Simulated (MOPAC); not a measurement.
# A workflow on C2H6FSTa (SMILES [CH3][Ta]([CH3])([F])=[S])

Wanted: a structure relaxation (singlet C2H6FSTa, PM6-DH+), then vibrational wavenumbers (singlet C2H6FSTa, PM6-DH+), then energy and one-electron properties (singlet C2H6FSTa, PM6-DH+), then a single-point energy (doublet C2H6FSTa−, PM6-DH+), then a geometry optimisation (doublet C2H6FSTa−, PM6-DH+) of C2H6FSTa. 

Program for the calculation: MOPAC 23.2.5.

3 further runs of the same task are left out: 1 that didn't finish, 2 set aside as unsound or not needed.

## Step 1: The molecule

C2H6FSTa has 11 atoms, charge 0, and is taken as a singlet. As SMILES, `[CH3][Ta]([CH3])([F])=[S]`. All atoms were displaced at random from a relaxed shape. The run starts from this shape.

Bond lengths: C1–Ta2 2.242 Å, Ta2–C3 2.297 Å, Ta2–F4 2.106 Å, Ta2–S5 2.203 Å, C1–H6 1.007 Å, C1–H7 1.180 Å, C1–H8 1.039 Å, C3–H9 1.135 Å, C3–H10 1.118 Å, C3–H11 1.111 Å. Some angles: C1–Ta2–C3 105.6°, C1–Ta2–F4 112.9°, C1–Ta2–S5 108.9°, C3–Ta2–F4 109.5°, C3–Ta2–S5 108.3°, F4–Ta2–S5 111.4°, Ta2–C1–H6 113.3°, Ta2–C1–H7 109.7°, Ta2–C1–H8 108.2°, Ta2–C3–H9 108.4°.

## Step 2: A structure relaxation at PM6-DH+ (run 1)

Contents of run.mop:

```
pm6-dh+ charge=0 ef singlet cycles=300 gnorm=0.01 threads=1 aux(precision=6)
C2H6FSTa
[CH3][Ta]([CH3])([F])=[S]
C     -1.778172 +1     0.397304 +1     0.337951 +1
Ta     0.161696 +1     0.384433 +1    -0.785698 +1
C      1.609448 +1    -0.860551 +1     0.491670 +1
F     -0.004934 +1    -0.475728 +1    -2.701015 +1
S      0.934845 +1     2.444388 +1    -0.895453 +1
H     -1.714901 +1    -0.029010 +1     1.248518 +1
H     -2.176208 +1     1.504541 +1     0.430661 +1
H     -2.486600 +1    -0.106806 +1    -0.231571 +1
H      2.184121 +1    -1.557412 +1    -0.194951 +1
H      1.046808 +1    -1.491760 +1     1.223104 +1
H      2.359172 +1    -0.198745 +1     0.975916 +1
```

On the command line:

```sh
$ mopac run.mop
```

run.out:

```text
MOPAC v23.2.5
PM6-DH+ CALCULATION RESULTS

 *  PM6-DH+    - CORRECT DISPERSION AND HYDROGEN BOND TERMS USING PM6-DH+
 *  SINGLET    - SPIN STATE DEFINED AS A SINGLET
 *
 *
 *
 *                 CHARGE ON SYSTEM = 0
 *
 *
 *
 *  EF         - USE EF ROUTINE FOR MINIMUM SEARCH
 *  THREADS=1  - MULTI-THREADING NOT USED
 *  CYCLES=    - DO A MAXIMUM OF 300 STEPS
 *  GNORM      - EXIT WHEN GRADIENT NORM DROPS BELOW 0.010
 *  AUX        - OUTPUT AUXILIARY INFORMATION
pm6-dh+ charge=0 ef singlet cycles=300 gnorm=0.01 threads=1 aux(precision=6)
 C2H6FSTa
 [CH3][Ta]([CH3])([F])=[S]
   ATOM   CHEMICAL          X               Y               Z
  NUMBER   SYMBOL      (ANGSTROMS)     (ANGSTROMS)     (ANGSTROMS)

     1       C         -1.77817200  *   0.39730400  *   0.33795100  *
     2      Ta          0.16169600  *   0.38443300  *  -0.78569800  *
     3       C          1.60944800  *  -0.86055100  *   0.49167000  *
     4       F         -0.00493400  *  -0.47572800  *  -2.70101500  *
     5       S          0.93484500  *   2.44438800  *  -0.89545300  *
     6       H         -1.71490100  *  -0.02901000  *   1.24851800  *
     7       H         -2.17620800  *   1.50454100  *   0.43066100  *
     8       H         -2.48660000  *  -0.10680600  *  -0.23157100  *
     9       H          2.18412100  *  -1.55741200  *  -0.19495100  *
    10       H          1.04680800  *  -1.49176000  *   1.22310400  *
    11       H          2.35917200  *  -0.19874500  *   0.97591600  *

          CARTESIAN COORDINATES

    NO.       ATOM           X           Y           Z

     1         C         -1.7782      0.3973      0.3380
     2        Ta          0.1617      0.3844     -0.7857
     3         C          1.6094     -0.8606      0.4917
     4         F         -0.0049     -0.4757     -2.7010
     5         S          0.9348      2.4444     -0.8955
     6         H         -1.7149     -0.0290      1.2485
     7         H         -2.1762      1.5045      0.4307
     8         H         -2.4866     -0.1068     -0.2316
     9         H          2.1841     -1.5574     -0.1950
    10         H          1.0468     -1.4918      1.2231
    11         H          2.3592     -0.1987      0.9759

 "Third-Generation Hydrogen-Bonding Corrections for Semiempirical QM Methods and Force Fields"

           Empirical Formula: C2 H6 Ta F S  =    11 atoms

      MOLECULAR POINT GROUP   :   C1

 SINGLET STATE CALCULATION

      RHF CALCULATION, NO. OF DOUBLY OCCUPIED LEVELS = 16

          Geometry optimization using EF

          *********************************************
          *                                           *
          *                 WARNING                   *
          *                                           *
          *********************************************

          Dispersion parameters missing for Tantalum

          *********************************************
          *                                           *
          *              END OF WARNING               *
          *                                           *
          *********************************************

          DIAGONAL MATRIX USED AS START HESSIAN

 CYCLE:     1 TIME:   0.012 TIME LEFT:  2.00D  GRAD.:   211.679 HEAT: -30.91368
 CYCLE:     2 TIME:   0.004 TIME LEFT:  2.00D  GRAD.:    91.925 HEAT: -53.80072
 CYCLE:     3 TIME:   0.008 TIME LEFT:  2.00D  GRAD.:   146.889 HEAT: -59.22044
 CYCLE:     4 TIME:   0.008 TIME LEFT:  2.00D  GRAD.:    71.851 HEAT: -64.67553
 CYCLE:     5 TIME:   0.012 TIME LEFT:  2.00D  GRAD.:    63.124 HEAT: -66.68009
 CYCLE:     6 TIME:   0.004 TIME LEFT:  2.00D  GRAD.:    44.045 HEAT: -69.32575
 CYCLE:     7 TIME:   0.008 TIME LEFT:  2.00D  GRAD.:    39.517 HEAT: -70.77052
 CYCLE:     8 TIME:   0.004 TIME LEFT:  2.00D  GRAD.:    28.075 HEAT: -71.96338
 CYCLE:     9 TIME:   0.004 TIME LEFT:  2.00D  GRAD.:    43.434 HEAT: -72.33040
 CYCLE:    10 TIME:   0.008 TIME LEFT:  2.00D  GRAD.:    23.134 HEAT: -73.25839
[... 96 lines of further cycles ...]
 CYCLE:   107 TIME:   0.004 TIME LEFT:  2.00D  GRAD.:     0.018 HEAT: -74.96855
 CYCLE:   108 TIME:   0.004 TIME LEFT:  2.00D  GRAD.:     0.013 HEAT: -74.96855
 CYCLE:   109 TIME:   0.008 TIME LEFT:  2.00D  GRAD.:     0.012 HEAT: -74.96855
 CYCLE:   110 TIME:   0.004 TIME LEFT:  2.00D  GRAD.:     0.012 HEAT: -74.96855
 CYCLE:   111 TIME:   0.004 TIME LEFT:  2.00D  GRAD.:     0.011 HEAT: -74.96855
 CYCLE:   112 TIME:   0.008 TIME LEFT:  2.00D  GRAD.:     0.011 HEAT: -74.96855
 CYCLE:   113 TIME:   0.004 TIME LEFT:  2.00D  GRAD.:     0.011 HEAT: -74.96855
 CYCLE:   114 TIME:   0.004 TIME LEFT:  2.00D  GRAD.:     0.010 HEAT: -74.96855
 CYCLE:   115 TIME:   0.004 TIME LEFT:  2.00D  GRAD.:     0.010 HEAT: -74.96855
 CYCLE:   116 TIME:   0.004 TIME LEFT:  2.00D  GRAD.:     0.010 HEAT: -74.96855

 HEAT OF FORMATION IS ESSENTIALLY STATIONARY

 -------------------------------------------------------------------------------
 pm6-dh+ charge=0 ef singlet cycles=300 gnorm=0.01 threads=1 aux(precision=6)
 C2H6FSTa
 [CH3][Ta]([CH3])([F])=[S]

     GEOMETRY OPTIMISED USING EIGENVECTOR FOLLOWING (EF).
     SCF FIELD WAS ACHIEVED

                              PM6-DH+ CALCULATION

          FINAL HEAT OF FORMATION =        -74.96855 KCAL/MOL =    -313.66842 KJ/MOL

          COSMO AREA              =        143.80 SQUARE ANGSTROMS
          COSMO VOLUME            =        140.94 CUBIC ANGSTROMS

          GRADIENT NORM           =          0.01048          =       0.00316 PER ATOM
          IONIZATION POTENTIAL    =          8.023083 EV
          HOMO LUMO ENERGIES (EV) =         -8.023  0.748
          NO. OF FILLED LEVELS    =         16
          MOLECULAR WEIGHT        =        262.0757         POINT GROUP:  Cs

          MOLECULAR DIMENSIONS (Angstroms)

            Atom       Atom       Distance
            H     9    H     7     4.77873
            H     8    S     5     4.05003
            H    10    F     4     4.05903

          SCF CALCULATIONS        =        120

          WALL-CLOCK TIME         =      0.633 SECONDS
          COMPUTATION TIME        =      0.633 SECONDS

   ATOM   CHEMICAL          X               Y               Z
  NUMBER   SYMBOL      (ANGSTROMS)     (ANGSTROMS)     (ANGSTROMS)

     1       C         -1.63650480  *   0.44156822  *   0.24570679  *
     2      Ta          0.13597164  *   0.25323789  *  -0.79105300  *
     3       C          1.51866916  *  -0.69698800  *   0.40763873  *
     4       F          0.02918091  *  -0.29835069  *  -2.58706097  *
     5       S          0.89093566  *   2.35554581  *  -0.73834793  *
     6       H         -1.47858677  *   0.09897896  *   1.27032377  *
     7       H         -1.89408767  *   1.50987513  *   0.16995140  *
     8       H         -2.31129227  *  -0.20345648  *  -0.34341656  *
     9       H          1.69094235  *  -1.63346208  *  -0.15132409  *
    10       H          1.07592945  *  -0.84548744  *   1.39480823  *
    11       H          2.39802537  *  -0.03424890  *   0.41079924  *

                             CARTESIAN COORDINATES

   1    C       -1.636504799     0.441568217     0.245706786
   2   Ta        0.135971642     0.253237892    -0.791053002
   3    C        1.518669164    -0.696988005     0.407638733
   4    F        0.029180908    -0.298350687    -2.587060970
   5    S        0.890935660     2.355545806    -0.738347925
   6    H       -1.478586773     0.098978956     1.270323767
   7    H       -1.894087667     1.509875132     0.169951402
   8    H       -2.311292265    -0.203456478    -0.343416555
   9    H        1.690942351    -1.633462075    -0.151324091
  10    H        1.075929450    -0.845487441     1.394808233
  11    H        2.398025369    -0.034248899     0.410799238

           Empirical Formula: C2 H6 Ta F S  =    11 atoms

      MOLECULAR POINT GROUP   :   Cs

                  EIGENVALUES
 -36.64110 -26.17197 -24.69372 -23.66386 -15.46561 -15.20261 -14.07567 -13.39826
 -12.77306 -12.59304 -12.41239 -10.71821  -9.30489  -8.61902  -8.12573  -8.02308
   0.74823   2.12710   2.13144   2.71630   2.94948   2.97623   3.69768   3.87329
   4.60556   4.87020   5.18448   6.14672   6.25321   6.25939   6.32400   6.89591
   7.11139  45.68246  45.75838  45.79317

              NET ATOMIC CHARGES AND DIPOLE CONTRIBUTIONS

  ATOM NO.   TYPE          CHARGE      No. of ELECS.   s-Pop       p-Pop       d-Pop
    1          C          -0.583901        4.5839     1.07987     3.50403
    2         Ta           1.064479        3.9355     1.02050     0.00578     2.90923
    3          C          -0.583716        4.5837     1.07991     3.50381
    4          F          -0.455112        7.4551     1.94271     5.51240
    5          S          -0.493685        6.4937     1.94517     4.48991     0.05860
    6          H           0.161298        0.8387     0.83870
    7          H           0.190526        0.8095     0.80947
    8          H           0.174125        0.8259     0.82588
    9          H           0.174514        0.8255     0.82549
   10          H           0.161238        0.8388     0.83876
   11          H           0.190233        0.8098     0.80977
 DIPOLE           X         Y         Z       TOTAL
 POINT-CHG.    -1.520    -3.690     3.711     5.449
 HYBRID         0.171     0.452    -0.173     0.513
 SUM           -1.348    -3.238     3.538     4.982

          ATOMIC ORBITAL ELECTRON POPULATIONS

     Atom    s        px        py        pz      x^2-y^2     xz        z^2       yz        xy
    1  C   1.07987   1.27204   1.10383   1.12816
    2 Ta   1.02050   0.00200   0.00162   0.00216   0.63606   0.65216   0.43146   0.58390   0.60564
    3  C   1.07991   1.21180   1.14582   1.14620
    4  F   1.94271   1.88628   1.85405   1.77206
    5  S   1.94517   1.58635   1.26836   1.63520   0.01690   0.00324   0.00466   0.01670   0.01710
    6  H   0.83870
    7  H   0.80947
    8  H   0.82588
    9  H   0.82549
   10  H   0.83876
   11  H   0.80977

 *                    *
 * JOB ENDED NORMALLY *
 *                    *

 TOTAL JOB TIME:             0.64 SECONDS

 == MOPAC DONE ==
```

Run time: 0.67 s. Hardware: 1 thread of Arm Neoverse N1, shared host.

The path in brief:

```
step  energy from the first frame kept (eV)  largest force (eV/Å)
   0                                 0.0000                5.2768
   5                                -1.6657                0.8938
  10                                -1.8547                0.3469
  15                                -1.8916                0.1384
  20                                -1.8986                0.0696
  25                                -1.9028                0.0347
  30                                -1.9038                0.0416
  35                                -1.9053                0.0267
  40                                -1.9061                0.0173
  45                                -1.9070                0.0310
  50                                -1.9085                0.0452
  55                                -1.9095                0.0188
  60                                -1.9098                0.0082
  65                                -1.9099                0.0074
  70                                -1.9099                0.0059
  75                                -1.9099                0.0069
  80                                -1.9102                0.0328
  85                                -1.9103                0.0074
  90                                -1.9104                0.0015
  95                                -1.9104                0.0088
 100                                -1.9104                0.0018
 105                                -1.9104                0.0004
 110                                -1.9104                0.0002
 115                                -1.9104                0.0002
```

After the run. Bond lengths: C1–Ta2 2.062 Å, Ta2–C3 2.062 Å, Ta2–F4 1.882 Å, Ta2–S5 2.234 Å, C1–H6 1.092 Å, C1–H7 1.102 Å, C1–H8 1.104 Å, C3–H9 1.104 Å, C3–H10 1.092 Å, C3–H11 1.101 Å. Some angles: C1–Ta2–C3 109.0°, C1–Ta2–F4 117.2°, C1–Ta2–S5 101.1°, C3–Ta2–F4 117.2°, C3–Ta2–S5 101.1°, F4–Ta2–S5 108.5°, Ta2–C1–H6 108.6°, Ta2–C1–H7 104.8°, Ta2–C1–H8 101.8°, Ta2–C3–H9 101.6°.

## Step 3: Vibrational wavenumbers at PM6-DH+ (run 2)

Contents of calc.mop:

```
PM6-DH+ LET THERMO(100,1000,300) FORCE AUX(PRECISION=6) T=10M THREADS=1
C2H6FSTa frequencies
[CH3][Ta]([CH3])([F])=[S]
C -1.636505 1 0.441568 1 0.245707 1
Ta 0.135972 1 0.253238 1 -0.791053 1
C 1.518669 1 -0.696988 1 0.407639 1
F 0.029181 1 -0.298351 1 -2.587061 1
S 0.890936 1 2.355546 1 -0.738348 1
H -1.478587 1 0.098979 1 1.270324 1
H -1.894088 1 1.509875 1 0.169951 1
H -2.311292 1 -0.203456 1 -0.343417 1
H 1.690942 1 -1.633462 1 -0.151324 1
H 1.075929 1 -0.845487 1 1.394808 1
H 2.398025 1 -0.034249 1 0.410799 1
```

On the command line:

```sh
$ mopac calc.mop
```

calc.out, shortened:

```text
MOPAC v23.2.5
PM6-DH+ CALCULATION RESULTS
[...]
           Empirical Formula: C2 H6 Ta F S  =    11 atoms
      MOLECULAR POINT GROUP   :   Cs
[...]
          *                 WARNING                   *
          *                                           *
[...]
          *              END OF WARNING               *
          *                                           *
[...]
 DIPOLE           X         Y         Z       TOTAL
 POINT-CHG.    -2.835     3.981     2.410     5.449
 HYBRID         0.193    -0.272    -0.390     0.513
 SUM           -2.642     3.710     2.020     4.982
          GRADIENT NORM =   0.05825
[...]
         ENERGY IS NOT MEANINGFULL. ZERO POINT ENERGY PRINTED
[...]
 FREQUENCY           -23.83         C  1 -- H  6         +18.5% (-99.9%)      0.3%
[...]
 FREQUENCY            48.40         C  3 -- H 10         +18.0% (798.7%)      1.1%
[...]
 FREQUENCY          2700.01         C  3 -- H 11         +20.3% ( 45.9%)     93.7%
[...]
 FREQUENCY          2701.71         C  1 -- H  7         +19.9% ( 45.3%)     94.3%
[...]
 FREQUENCY          2729.82         C  3 -- H 10         +36.5% ( 59.0%)     99.3%
[...]
 FREQUENCY          2739.23         C  1 -- H  6         +37.3% ( 59.6%)     99.5%
[...]
           FORCE CONSTANT IN CARTESIAN COORDINATES (Millidynes/A)
    ATOM   CHEMICAL       X               Y               Z
   NUMBER   SYMBOL  FORCE CONSTANT  FORCE CONSTANT  FORCE CONSTANT
      1       C        3.826931        5.677710        5.541547
      2      Ta        4.851534        5.761853        7.146471
      3       C        5.303877        4.200434        5.541877
      4       F        1.085781        2.006347        1.902585
      5       S        0.427076        0.557541        3.820937
      6       H        0.772227        3.641394        0.549250
      7       H        0.635521        1.717488        2.530110
      8       H        0.597476        1.078013        3.251410
      9       H        1.266741        0.413678        3.246480
     10       H        2.563066        1.850831        0.548973
[...]
 * JOB ENDED NORMALLY *
[...]
```

Run time: 0.37 s. Hardware: 1 thread of Arm Neoverse N1, shared host.

## Step 4: Energy and one-electron properties at PM6-DH+ (run 3)

Contents of job.mop:

```
PL BONDS PRTINT 1SCF SINGLET PM6-DH+ AUX(PRECISION=6) T=10M THREADS=1


C -1.636505 1 0.441568 1 0.245707 1
Ta 0.135972 1 0.253238 1 -0.791053 1
C 1.518669 1 -0.696988 1 0.407639 1
F 0.029181 1 -0.298351 1 -2.587061 1
S 0.890936 1 2.355546 1 -0.738348 1
H -1.478587 1 0.098979 1 1.270324 1
H -1.894088 1 1.509875 1 0.169951 1
H -2.311292 1 -0.203456 1 -0.343417 1
H 1.690942 1 -1.633462 1 -0.151324 1
H 1.075929 1 -0.845487 1 1.394808 1
H 2.398025 1 -0.034249 1 0.410799 1
```

On the command line:

```sh
$ mopac job.mop
```

job.out, shortened:

```text
MOPAC v23.2.5
PM6-DH+ CALCULATION RESULTS
[...]
           Empirical Formula: C2 H6 Ta F S  =    11 atoms
      MOLECULAR POINT GROUP   :   Cs
[...]
          *                 WARNING                   *
          *                                           *
[...]
          *              END OF WARNING               *
          *                                           *
[...]
     SCF FIELD WAS ACHIEVED
[...]
          FINAL HEAT OF FORMATION =        -74.96851 KCAL/MOL =    -313.66824 KJ/MOL
          COSMO AREA              =        143.80 SQUARE ANGSTROMS
          COSMO VOLUME            =        140.94 CUBIC ANGSTROMS
          IONIZATION POTENTIAL    =          8.023092 EV
          HOMO LUMO ENERGIES (EV) =         -8.023  0.749
          NO. OF FILLED LEVELS    =         16
          MOLECULAR WEIGHT        =        262.0757         POINT GROUP:  Cs
[...]
              NET ATOMIC CHARGES AND DIPOLE CONTRIBUTIONS
  ATOM NO.   TYPE          CHARGE      No. of ELECS.   s-Pop       p-Pop       d-Pop
    1          C          -0.583882        4.5839     1.07987     3.50402
    2         Ta           1.064070        3.9359     1.02065     0.00578     2.90949
    3          C          -0.583696        4.5837     1.07990     3.50380
    4          F          -0.455078        7.4551     1.94271     5.51237
    5          S          -0.493438        6.4934     1.94518     4.48972     0.05855
    6          H           0.161313        0.8387     0.83869
    7          H           0.190546        0.8095     0.80945
    8          H           0.174135        0.8259     0.82586
    9          H           0.174525        0.8255     0.82548
   10          H           0.161252        0.8387     0.83875
   11          H           0.190253        0.8097     0.80975
 DIPOLE           X         Y         Z       TOTAL
 POINT-CHG.    -1.519    -3.688     3.711     5.448
 HYBRID         0.171     0.451    -0.174     0.512
 SUM           -1.348    -3.237     3.538     4.981
[...]
 * JOB ENDED NORMALLY *
[...]
```

It took 0.04 s on 1 thread of Arm Neoverse N1, shared host.

Atomic charges (e):

```
atom  program's own
  C1         -0.584
 Ta2         +1.064
  C3         -0.584
  F4         -0.455
  S5         -0.493
  H6         +0.161
  H7         +0.191
  H8         +0.174
  H9         +0.175
 H10         +0.161
 H11         +0.190
```

## Step 5: The doublet anion: a single-point energy at PM6-DH+ (run 4)

Edit calc.mop of step 3 so:

```diff
@@ -1,4 +1,4 @@
-PM6-DH+ LET THERMO(100,1000,300) FORCE AUX(PRECISION=6) T=10M THREADS=1
-C2H6FSTa frequencies
-[CH3][Ta]([CH3])([F])=[S]
+PM6-DH+ CHARGE=-1 DISP UHF 1SCF AUX(PRECISION=9) THREADS=1
+C2H6FSTa, PM6-DH+
+
 C -1.636505 1 0.441568 1 0.245707 1
```

On the command line:

```sh
$ mopac calc.mop
```

calc.out, shortened:

```text
MOPAC v23.2.5
PM6-DH+ CALCULATION RESULTS
[...]
           Empirical Formula: C2 H6 Ta F S  =    11 atoms
      MOLECULAR POINT GROUP   :   Cs
[...]
          *                 WARNING                   *
          *                                           *
[...]
          *              END OF WARNING               *
          *                                           *
[...]
     SCF FIELD WAS ACHIEVED
[...]
                              SUM =        -69.17172 KCAL/MOL = FINAL HEAT OF FORMATION
          TOTAL ENERGY            =      -1103.54721 EV
          ELECTRONIC ENERGY       =      -3199.09835 EV
          CORE-CORE REPULSION     =       2095.55114 EV
          COSMO AREA              =        143.80 SQUARE ANGSTROMS
          COSMO VOLUME            =        140.94 CUBIC ANGSTROMS
          IONIZATION POTENTIAL    =          0.214334 EV
          ALPHA SOMO LUMO (EV)    =         -0.214  7.870
          BETA  SOMO LUMO (EV)    =         -2.773  5.895
          NO. OF ALPHA ELECTRONS  =         17
          NO. OF BETA  ELECTRONS  =         16
          MOLECULAR WEIGHT        =        262.0757         POINT GROUP:  Cs
[...]
              NET ATOMIC CHARGES AND DIPOLE CONTRIBUTIONS
  ATOM NO.   TYPE          CHARGE      No. of ELECS.   s-Pop       p-Pop       d-Pop
    1          C          -0.671906        4.6719     1.07337     3.59853
    2         Ta           0.851099        4.1489     1.51925     0.00512     2.62453
    3          C          -0.671763        4.6718     1.07340     3.59836
    4          F          -0.537390        7.5374     1.94230     5.59509
    5          S          -0.863583        6.8636     1.94619     4.85800     0.05940
    6          H           0.134457        0.8655     0.86554
    7          H           0.171514        0.8285     0.82849
    8          H           0.140787        0.8592     0.85921
    9          H           0.141294        0.8587     0.85871
   10          H           0.134319        0.8657     0.86568
   11          H           0.171172        0.8288     0.82883
 DIPOLE           X         Y         Z       TOTAL
 POINT-CHG.    -2.150    -5.610     2.498     6.507
 HYBRID        -0.205    -0.552     0.105     0.598
 SUM           -2.355    -6.162     2.603     7.091
[...]
                    (S**2)  =    0.769047
[...]
 * JOB ENDED NORMALLY *
[...]
```

It took 0.06 s on 1 thread of Arm Neoverse N1, shared host.

[end of part 1 of 2]
